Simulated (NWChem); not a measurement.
System: C$_{3}$H$_{2}$F$_{4}$ cation, doublet; SMILES of the neutral closed-shell parent F/C=C/C(F)(F)F

```xyz
9

F     -0.1660    -2.8196     0.0000
C      0.3254    -1.6409     0.0000
C     -0.5507    -0.5254     0.0000
C     -0.0172     0.8980     0.0000
F     -0.4839     1.4995    -1.0977
F     -0.4839     1.4995     1.0977
F      1.3193     0.9162     0.0000
H      1.4332    -1.5736     0.0000
H     -1.6476    -0.6754     0.0000
```
Atoms are numbered in this order, from 1.

Program: NWChem. Pople sets run with spherical d functions. Spin-unrestricted. All runs use the structure optimised with PBE-D3(BJ)/def2-SVP, spin-unrestricted. Not confirmed as a minimum by frequencies. This spin state was assumed; another may lie lower. No stability test was run on the SCF state.

### Question
Order these by “lowest empty minus highest occupied level, either spin (eV)”, lowest first: PBE/6-31G*; PBE/STO-3G; PBE/3-21G.

### Answer
PBE/STO-3G (0.23), PBE/3-21G (1.00), PBE/6-31G* (1.20)
